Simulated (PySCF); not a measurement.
# C₉H₁₂: magnetic properties

What do calculations give for the magnetic properties of C₉H₁₂ (`CC(C)c1ccccc1`)?

Computed with PySCF 2.14.0 and routines of our own; the level stands in each step. Atoms count from 0.

## 1. The system as given

21 atoms, charge 0, multiplicity 1; geometry from: GFN2-xTB.

## 2. Magnetic properties: GIAO B3LYP/pcSseg-1

What the job is given:

```
{"job": {"kind": "mag", "xc": "B3LYP", "basis": "pcSseg-1", "isotopologues": 0}, "charge": 0, "multiplicity": 1}
C     -2.056660     0.074635     1.114715
C     -1.305347    -0.508078    -0.084290
C     -1.876873     0.032031    -1.397094
C      0.173094    -0.219546     0.015941
C      0.654589     1.084403     0.027558
C      2.010879     1.338363     0.119775
C      2.912282     0.290758     0.202583
C      2.445930    -1.011693     0.192149
C      1.087771    -1.261208     0.100232
H     -1.986596     1.159509     1.123987
H     -3.108433    -0.200224     1.070598
H     -1.637267    -0.304824     2.044036
H     -1.440382    -1.595851    -0.076066
H     -1.801094     1.116040    -1.433481
H     -2.925733    -0.241296    -1.493007
H     -1.332366    -0.379049    -2.244775
H     -0.033946     1.914358    -0.035849
H      2.366433     2.358942     0.127731
H      3.971625     0.489221     0.274487
H      3.140399    -1.836970     0.256660
H      0.732774    -2.282576     0.093638
```

Method: GIAO B3LYP/pcSseg-1 magnetisability, rotational g tensor and spin-rotation constants, non-relativistic, gas phase.

Run with:

```
OMP_NUM_THREADS=1 python excited_run.py task.json out
```

This one command runs all jobs of the session in turn.

Output:

```text
coarse grid: 17216 points
cycle   1  E = -350.0072324292  dE =  1.226e+00  |g| = 5.170e-01  |ddm| = 4.286e+00
cycle   2  E = -349.9901457220  dE =  1.709e-02  |g| = 5.859e-01  |ddm| = 1.290e+00
cycle   3  E = -350.0823295479  dE = -9.218e-02  |g| = 4.087e-02  |ddm| = 6.535e-01
cycle   4  E = -350.0823713152  dE = -4.177e-05  |g| = 3.745e-02  |ddm| = 9.176e-02
cycle   5  E = -350.0827361017  dE = -3.648e-04  |g| = 8.801e-03  |ddm| = 4.509e-02
cycle   6  E = -350.0827547738  dE = -1.867e-05  |g| = 2.814e-03  |ddm| = 1.069e-02
cycle   7  E = -350.0827567611  dE = -1.987e-06  |g| = 2.757e-04  |ddm| = 2.742e-03
final grid: 165336 points
cycle   8  E = -350.1569525751  dE = -5.497e-05  |g| = 7.668e-03  |ddm| = 5.939e-02
cycle   9  E = -350.1569474723  dE =  5.103e-06  |g| = 8.836e-03  |ddm| = 1.804e-02
cycle  10  E = -350.1569680607  dE = -2.059e-05  |g| = 8.739e-04  |ddm| = 9.936e-03
cycle  11  E = -350.1569682333  dE = -1.727e-07  |g| = 3.861e-04  |ddm| = 1.367e-03
cycle  12  E = -350.1569682723  dE = -3.894e-08  |g| = 7.520e-05  |ddm| = 3.883e-04
cycle  13  E = -350.1569682734  dE = -1.180e-09  |g| = 3.298e-05  |ddm| = 1.082e-04
cycle  14  E = -350.1569682737  dE = -2.703e-10  |g| = 3.678e-06  |ddm| = 3.264e-05
converged SCF energy = -350.1569682737

Magnetisability tensor (1e-30 J/T^2)
    -1200.81       -4.38       73.11
       -4.38    -1120.56      -19.81
       73.11      -19.81    -2218.70
isotropic -1513.36   principal values   -2224.27  -1196.03  -1119.78
isotropic susceptibility -91.137 1e-6 cm^3/mol

Inertial axes            a          b          c
rot. const./GHz      3.3899     1.1006     1.0103
chi total           -72.019    -67.442   -133.949
chi diamagnetic    -498.745  -1251.489  -1348.154
chi paramagnetic    426.726   1184.047   1214.205
quadrupole/D A        3.493      3.934     -7.427
g nuclear            0.6358     0.5955     0.5957
g electronic        -0.6796    -0.6122    -0.5763
g total             -0.0438    -0.0167     0.0194

Spin-rotation constants (kHz, H = +C I.J)
atom  isotope        aa         bb         cc
  9     1H       -0.379      0.029     -0.112
 10     1H        0.089     -0.124     -0.110
 11     1H       -0.280     -0.109     -0.013
 12     1H       -0.310      0.035     -0.111
 13     1H       -0.379      0.029     -0.112
 14     1H        0.089     -0.124     -0.110
 15     1H       -0.281     -0.109     -0.013
 16     1H       -0.089      0.043     -0.102
 17     1H       -0.257      0.096     -0.099
 18     1H        0.370     -0.110     -0.100
 19     1H       -0.070      0.034     -0.100
 20     1H       -0.258      0.099     -0.104
  0    13C*       0.562      0.191      0.154
  1    13C*       0.596      0.194      0.209
  3    13C*       1.766      0.494      0.121
  4    13C*       1.402      0.486      0.110
  5    13C*       1.278      0.535      0.116
  6    13C*       1.692      0.391      0.115
* in the singly substituted isotopologue
```

It took 54 s on 1 thread of Intel Xeon Platinum 8488C, shared host; peak memory 1 GiB.

In short:

| quantity | value |
| --- | --- |
| magnetisability | -1513·10⁻³⁰ J/T² |
| molar susceptibility | -91.1·10⁻⁶ cm³/mol |
| rotational g (a, b, c) | -0.0438, -0.0167, 0.0194 |

## 3. Magnetic properties: GIAO HF/6-31G

Settings changed since step 2:

```diff
@@ -1,2 +1,2 @@
-{"job": {"kind": "mag", "xc": "B3LYP", "basis": "pcSseg-1", "isotopologues": 0}, "charge": 0, "multiplicity": 1}
+{"job": {"kind": "mag", "xc": "HF", "basis": "6-31G", "scf": {"aux": "def2-qzvpp-jkfit"}}, "charge": 0, "multiplicity": 1}
 C     -2.056660     0.074635     1.114715
```

With the program's defaults for keys left out, this is: GIAO HF/6-31G magnetisability, rotational g tensor and spin-rotation constants, non-relativistic, gas phase.

Output:

```text
final grid: 165336 points
cycle   1  E = -347.6040915350  dE =  2.687e+00  |g| = 4.259e-01  |ddm| = 4.098e+00
cycle   2  E = -347.6751568613  dE = -7.107e-02  |g| = 1.125e-01  |ddm| = 8.974e-01
cycle   3  E = -347.6797730773  dE = -4.616e-03  |g| = 3.860e-02  |ddm| = 2.839e-01
cycle   4  E = -347.6802223732  dE = -4.493e-04  |g| = 8.056e-03  |ddm| = 7.179e-02
cycle   5  E = -347.6802418104  dE = -1.944e-05  |g| = 2.315e-03  |ddm| = 1.340e-02
cycle   6  E = -347.6802437811  dE = -1.971e-06  |g| = 4.755e-04  |ddm| = 3.621e-03
cycle   7  E = -347.6802439191  dE = -1.380e-07  |g| = 2.115e-04  |ddm| = 9.873e-04
cycle   8  E = -347.6802439660  dE = -4.691e-08  |g| = 1.082e-04  |ddm| = 5.164e-04
cycle   9  E = -347.6802439837  dE = -1.766e-08  |g| = 3.137e-05  |ddm| = 4.221e-04
cycle  10  E = -347.6802439850  dE = -1.347e-09  |g| = 8.690e-06  |ddm| = 1.351e-04
cycle  11  E = -347.6802439851  dE = -3.422e-11  |g| = 2.422e-06  |ddm| = 1.958e-05
converged SCF energy = -347.6802439851

Magnetisability tensor (1e-30 J/T^2)
    -1303.08       -3.72       81.48
       -3.72    -1221.46      -21.86
       81.48      -21.86    -2437.93
isotropic -1654.16   principal values   -2444.13  -1297.62  -1220.72
isotropic susceptibility -99.616 1e-6 cm^3/mol

Inertial axes            a          b          c
rot. const./GHz      3.3899     1.1006     1.0103
chi total           -78.139    -73.519   -147.189
chi diamagnetic    -498.492  -1251.411  -1347.509
chi paramagnetic    420.353   1177.893   1200.319
quadrupole/D A        3.617      4.354     -7.971
g nuclear            0.6358     0.5955     0.5957
g electronic        -0.6694    -0.6091    -0.5697
g total             -0.0337    -0.0135     0.0260

Spin-rotation constants (kHz, H = +C I.J)
atom  isotope        aa         bb         cc
  9     1H       -0.409      0.019     -0.120
 10     1H        0.046     -0.131     -0.120
 11     1H       -0.314     -0.116     -0.025
 12     1H       -0.345      0.021     -0.118
 13     1H       -0.408      0.019     -0.120
 14     1H        0.047     -0.131     -0.120
 15     1H       -0.314     -0.116     -0.025
 16     1H       -0.109      0.034     -0.111
 17     1H       -0.273      0.086     -0.110
 18     1H        0.334     -0.114     -0.111
 19     1H       -0.089      0.025     -0.111
 20     1H       -0.275      0.087     -0.115
  0    13C*       0.403      0.142      0.112
  1    13C*       0.409      0.137      0.149
  3    13C*       1.609      0.434      0.069
  4    13C*       1.249      0.438      0.064
  5    13C*       1.141      0.487      0.066
  6    13C*       1.527      0.345      0.065
* in the singly substituted isotopologue
```

It took 8.1 s on 1 thread of Intel Xeon Platinum 8488C, shared host; peak memory 0.59 GiB.

Key values:

| quantity | value |
| --- | --- |
| magnetisability | -1654·10⁻³⁰ J/T² |
| molar susceptibility | -99.6·10⁻⁶ cm³/mol |
| rotational g (a, b, c) | -0.0337, -0.0135, 0.0260 |

## 4. Magnetic properties (C9H12 (+4)): GIAO HF/pcSseg-0

Settings changed since step 3:

```diff
@@ -1,2 +1,2 @@
-{"job": {"kind": "mag", "xc": "HF", "basis": "6-31G", "scf": {"aux": "def2-qzvpp-jkfit"}}, "charge": 0, "multiplicity": 1}
+{"job": {"kind": "mag", "xc": "HF", "basis": "pcSseg-0", "scf": {"aux": "cc-pvdz-ri", "max_cycle": 84}}, "charge": 4, "multiplicity": 1}
 C     -2.056660     0.074635     1.114715
```

Level: GIAO HF/pcSseg-0 magnetisability, rotational g tensor and spin-rotation constants, non-relativistic, gas phase.

Output:

```text
final grid: 165336 points
cycle   1  E = -343.7916851327  dE =  5.605e+00  |g| = 1.290e+00  |ddm| = 4.509e+00
cycle   2  E = -342.9515020931  dE =  8.402e-01  |g| = 1.741e+00  |ddm| = 4.477e+00
cycle   3  E = -344.2067128975  dE = -1.255e+00  |g| = 7.272e-01  |ddm| = 2.987e+00
cycle   4  E = -344.3604292303  dE = -1.537e-01  |g| = 2.951e-01  |ddm| = 8.241e-01
cycle   5  E = -344.4039970776  dE = -4.357e-02  |g| = 9.099e-02  |ddm| = 7.056e-01
cycle   6  E = -344.4143721032  dE = -1.038e-02  |g| = 6.054e-02  |ddm| = 2.625e-01
cycle   7  E = -344.4185149519  dE = -4.143e-03  |g| = 5.432e-02  |ddm| = 1.984e-01
cycle   8  E = -344.4221519479  dE = -3.637e-03  |g| = 2.889e-02  |ddm| = 3.557e-01
cycle   9  E = -344.4228010818  dE = -6.491e-04  |g| = 1.180e-02  |ddm| = 1.481e-01
cycle  10  E = -344.4229519278  dE = -1.508e-04  |g| = 4.548e-03  |ddm| = 6.487e-02
cycle  11  E = -344.4230035146  dE = -5.159e-05  |g| = 2.325e-03  |ddm| = 2.997e-02
cycle  12  E = -344.4230204782  dE = -1.696e-05  |g| = 1.190e-03  |ddm| = 1.415e-02
cycle  13  E = -344.4230264940  dE = -6.016e-06  |g| = 5.011e-04  |ddm| = 1.177e-02
cycle  14  E = -344.4230272425  dE = -7.486e-07  |g| = 3.215e-04  |ddm| = 2.874e-03
cycle  15  E = -344.4230275255  dE = -2.829e-07  |g| = 2.461e-04  |ddm| = 1.378e-03
cycle  16  E = -344.4230277757  dE = -2.503e-07  |g| = 1.736e-04  |ddm| = 1.679e-03
cycle  17  E = -344.4230279407  dE = -1.650e-07  |g| = 8.072e-05  |ddm| = 1.968e-03
cycle  18  E = -344.4230279737  dE = -3.299e-08  |g| = 2.520e-05  |ddm| = 1.162e-03
cycle  19  E = -344.4230279746  dE = -9.500e-10  |g| = 1.787e-05  |ddm| = 1.035e-04
converged SCF energy = -344.4230279746

Magnetisability tensor (1e-30 J/T^2)
     2090.56      475.87      155.11
      475.87     1044.98       13.88
      155.11       13.88     -191.32
isotropic 981.41   principal values    -202.10    862.56   2283.76
isotropic susceptibility 59.102 1e-6 cm^3/mol

Inertial axes            a          b          c
rot. const./GHz      3.3899     1.1006     1.0103
chi total           128.445     61.031    -12.170
chi diamagnetic    -441.203  -1148.925  -1236.124
chi paramagnetic    569.648   1209.956   1223.954
quadrupole/D A       59.825    -16.194    -43.631
g nuclear            0.6358     0.5955     0.5957
g electronic        -0.9072    -0.6256    -0.5809
g total             -0.2714    -0.0301     0.0148

Spin-rotation constants (kHz, H = +C I.J)
atom  isotope        aa         bb         cc
  9     1H       -0.890      0.326     -0.210
 10     1H        2.125     -0.245     -0.181
 11     1H       -0.204     -0.227     -0.044
 12     1H       -0.881      0.473     -0.235
 13     1H       -0.888      0.326     -0.210
 14     1H        2.128     -0.246     -0.181
 15     1H       -0.208     -0.227     -0.043
 16     1H       -0.236      0.056     -0.247
 17     1H       -0.406      0.044     -0.224
 18     1H        0.382     -0.196     -0.215
 19     1H       -0.077     -0.049     -0.221
 20     1H       -0.576      0.077     -0.239
  0    13C*       9.543      1.754      0.187
  1    13C*      15.712      2.540      0.108
  3    13C*       2.438      2.333      0.077
  4    13C*       1.025      0.581      0.072
  5    13C*       2.239      0.436      0.060
  6    13C*       2.035      0.668      0.055
* in the singly substituted isotopologue
```

Run time: 5.4 s. Hardware: 1 thread of Intel Xeon Platinum 8488C, shared host; peak memory 0.5 GiB.

It converged, yet the result is unsound: the charge was changed to 4, at the geometry of the original; the fitting basis cc-pvdz-ri is not made for Coulomb and exchange fitting here.

## 5. Magnetic properties side by side

| level | ξ (10⁻³⁰ J/T²) | g(a) | g(b) | gap (eV) | functions | time |
| --- | --- | --- | --- | --- | --- | --- |
| GIAO B3LYP/pcSseg-1 | -1513 | -0.0438 | -0.0167 | 6.49 | 213 | 54 s |
| GIAO HF/6-31G | -1654 | -0.0337 | -0.0135 | 12.78 | 105 | 8.1 s |

## 6. Summary of results

| quantity | value |
| --- | --- |
| magnetisability (step 2, GIAO B3LYP/pcSseg-1) | -1513·10⁻³⁰ J/T² |
| molar susceptibility (step 2, GIAO B3LYP/pcSseg-1) | -91.1·10⁻⁶ cm³/mol |
| rotational g (a, b, c) (step 2, GIAO B3LYP/pcSseg-1) | -0.0438, -0.0167, 0.0194 |
| magnetisability over the levels | -1654 to -1513·10⁻³⁰ J/T² |
| runs | 0 failed, 1 ended on unsound input |

The magnetisability spreads by 8.9 % over 2 levels, from GIAO HF/6-31G (8.1 s) to GIAO B3LYP/pcSseg-1 (54 s); the runs took 8.1 s to 54 s. Two levels can agree by chance, so this spread shows no convergence. Vibrational averaging and real surroundings are missing from these values.
